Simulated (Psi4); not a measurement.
**CH3FGeO (SMILES C[O][Ge][F]): PBE0/cc-pVTZ (density fitting with def2-universal-jkfit, sweep point 2)**

Aim: the vertical singlet–triplet gap of CH3FGeO at PBE0/cc-pVTZ (density fitting with def2-universal-jkfit, sweep point 2), from 2 runs. 

The results are computed with Psi4 1.11.

### 1 The structure to begin with

CH3FGeO has 7 atoms, charge 0, and is taken as a singlet. As SMILES, `C[O][Ge][F]`. The shape is that of a PBE0-D4/def2-TZVP optimisation. This is one conformer, not always the lowest.

Bond lengths: C1–O2 1.413 Å, O2–Ge3 1.764 Å, Ge3–F4 1.768 Å, C1–H5 1.092 Å, C1–H6 1.093 Å, C1–H7 1.093 Å. Angles: C1–O2–Ge3 128.6°, O2–Ge3–F4 99.1°, O2–C1–H5 112.1°, O2–C1–H6 109.1°, O2–C1–H7 109.0°, H5–C1–H6 109.1°, H5–C1–H7 109.1°, H6–C1–H7 108.4°.

### 2 The energy at PBE0/cc-pVTZ (density fitting with def2-universal-jkfit, sweep point 2)

calc.in reads:

```
memory 1.6 GB

molecule {
  0 1
  C     -0.95393375     0.92880039     0.74625285
  O      0.77932305     1.17956705    -1.26970698
  Ge     2.72441815    -1.15405574    -2.64259301
  F      1.82812105    -3.76168882    -0.75626840
  H     -1.03651478    -1.00571224     1.46227008
  H     -0.39306303     2.19416100     2.28014354
  H     -2.83213254     1.49004905     0.09391939
  units bohr
  symmetry c1
}

set puream true
set scf_type df
set dft_radial_points 99
set dft_spherical_points 590
set df_basis_scf def2-universal-jkfit

e, wfn = energy("pbe0/cc-pVTZ", return_wfn=True)
```

Command:

```
psi4 -n 1 calc.in calc.out
```

calc.out:

```text
[...]
  Running in c1 symmetry.
[...]
  Nuclear repulsion =  275.689803729214759
[...]
  Multiplicity = 1
[...]
  Nalpha       = 29
  Nbeta        = 29
[...]
    Number of basis functions: 175
[...]
   @DF-RKS iter   1: -2290.66200245529035   -2.95001e+00   1.14470e-02 DIIS/ADIIS
[...]
   @DF-RKS iter   9: -2291.67000059647262   -1.31361e-07   3.76920e-07 DIIS
[...]
    Orbital Energies [Eh]
    ---------------------
    Doubly Occupied:
       1A   -399.134786     2A    -49.949427     3A    -44.431158
       4A    -44.429447     5A    -44.428247     6A    -24.731290
       7A    -19.220964     8A    -10.267586     9A     -6.314009
      10A     -4.471486    11A     -4.466857    12A     -4.462236
      13A     -1.276630    14A     -1.269166    15A     -1.266570
      16A     -1.262575    17A     -1.258717    18A     -1.159342
      19A     -1.032628    20A     -0.705822    21A     -0.550728
      22A     -0.474646    23A     -0.466278    24A     -0.465754
      25A     -0.415777    26A     -0.404747    27A     -0.334566
      28A     -0.315424    29A     -0.299494
[...]
  @DF-RKS Final Energy: -2291.67000059647262
   => Energetics <=
    Nuclear Repulsion Energy =            275.6898037292147592
    One-Electron Energy =               -3740.8896469591277310
    Two-Electron Energy =                1252.2538331848695634
    DFT Exchange-Correlation Energy =     -78.7239905514294094
    Empirical Dispersion Energy =           0.0000000000000000
    VV10 Nonlocal Energy =                  0.0000000000000000
    Total Energy =                      -2291.6700005964726188
[...]
 Multipole Moments:
 ------------------------------------------------------------------------------------
     Multipole            Electronic (a.u.)      Nuclear  (a.u.)        Total (a.u.)
 ------------------------------------------------------------------------------------
 L = 1.  Multiply by 2.5417464519 to convert [e a0] to [Debye]
 Dipole X            :          9.0519763           -9.0828499           -0.0308735
 Dipole Y            :         -4.6524851            4.9614130            0.3089279
 Dipole Z            :         -8.5013765            8.4307046           -0.0706720
 Magnitude           :                                                    0.3184088
[...]
```

Run time: 26 s. Hardware: 1 thread of INTEL XEON PLATINUM 8581C at 2.10GHz (Emerald Rapids), shared host; peak memory 1.5 GiB.

### 3 The triplet at the same level

calc.in reads:

```
memory 1600 mb

molecule {
  0 3
  C     -0.95393375     0.92880039     0.74625285
  O      0.77932305     1.17956705    -1.26970698
  Ge     2.72441815    -1.15405574    -2.64259301
  F      1.82812105    -3.76168882    -0.75626840
  H     -1.03651478    -1.00571224     1.46227008
  H     -0.39306303     2.19416100     2.28014354
  H     -2.83213254     1.49004905     0.09391939
  units au
  symmetry c1
}

set basis cc-pVTZ
set reference uks
set puream true
set scf_type df
set dft_radial_points 99
set dft_spherical_points 590
set maxiter 100
set df_basis_scf def2-universal-jkfit

e_tot = energy('pbe0')
```

Command:

```
psi4 -i calc.in -o calc.out -n 1
```

calc.out:

```text
[...]
  Running in c1 symmetry.
[...]
  Nuclear repulsion =  275.689803729214759
[...]
  Multiplicity = 3
[...]
  Nalpha       = 30
  Nbeta        = 28
[...]
    Number of basis functions: 175
[...]
   @DF-UKS iter   1: -2290.32861058281878   -2.61662e+00   1.19013e-02 ADIIS/DIIS
[...]
   @DF-UKS iter  14: -2291.53609473417509   -3.86211e-07   9.74122e-07 DIIS
[...]
   @S^2 Observed:                2.003481117E+00
[...]
    Orbital Energies [Eh]
    ---------------------
    Alpha Occupied:
       1A   -399.155009     2A    -49.968650     3A    -44.449567
       4A    -44.449499     5A    -44.448889     6A    -24.749249
       7A    -19.233921     8A    -10.277285     9A     -6.335946
      10A     -4.490863    11A     -4.489138    12A     -4.488088
      13A     -1.301144    14A     -1.288653    15A     -1.286550
      16A     -1.284982    17A     -1.283724    18A     -1.177054
      19A     -1.048658    20A     -0.717314    21A     -0.572305
      22A     -0.493959    23A     -0.477247    24A     -0.474913
      25A     -0.431754    26A     -0.418840    27A     -0.368848
      28A     -0.336016    29A     -0.331190    30A     -0.171212
    Alpha Virtual:
[...]
  @DF-UKS Final Energy: -2291.53609473417509
   => Energetics <=
    Nuclear Repulsion Energy =            275.6898037292147592
    One-Electron Energy =               -3739.9351005517064550
    Two-Electron Energy =                1251.4238169091183863
    DFT Exchange-Correlation Energy =     -78.7146148208016427
    Empirical Dispersion Energy =           0.0000000000000000
    VV10 Nonlocal Energy =                  0.0000000000000000
    Total Energy =                      -2291.5360947341746396
  UHF NO Occupations:
  HONO-2 :   28  A 1.9991763
  HONO-1 :   29  A 1.0000000
[...]
 Multipole Moments:
 ------------------------------------------------------------------------------------
     Multipole            Electronic (a.u.)      Nuclear  (a.u.)        Total (a.u.)
 ------------------------------------------------------------------------------------
 L = 1.  Multiply by 2.5417464519 to convert [e a0] to [Debye]
 Dipole X            :          9.0905120           -9.0828499            0.0076622
 Dipole Y            :         -4.5954654            4.9614130            0.3659476
 Dipole Z            :         -8.5652284            8.4307046           -0.1345238
 Magnitude           :                                                    0.3899654
[...]
```

It took 51 s on 1 thread of INTEL XEON PLATINUM 8581C at 2.10GHz (Emerald Rapids), shared host; peak memory 1.5 GiB.

### 4 Summary of results

At PBE0/cc-pVTZ (density fitting with def2-universal-jkfit, sweep point 2):

| quantity | value |
| --- | --- |
| singlet: total energy | -2291.67000 Eh |
| singlet: dipole moment | 0.81 D |
| singlet: HOMO energy | -8.15 eV |
| singlet: LUMO energy | -1.91 eV |
| singlet: HOMO–LUMO gap | 6.24 eV |
| triplet: total energy | -2291.53609 Eh |
| triplet: dipole moment | 0.99 D |
| triplet: HOMO energy (highest over α and β) | -4.66 eV |
| triplet: ⟨S²⟩ | 2.003 |
| vertical energy of the triplet above the singlet | 3.644 eV |

What this shows: At this shape the triplet lies 3.64 eV (352 kJ/mol) above the singlet.
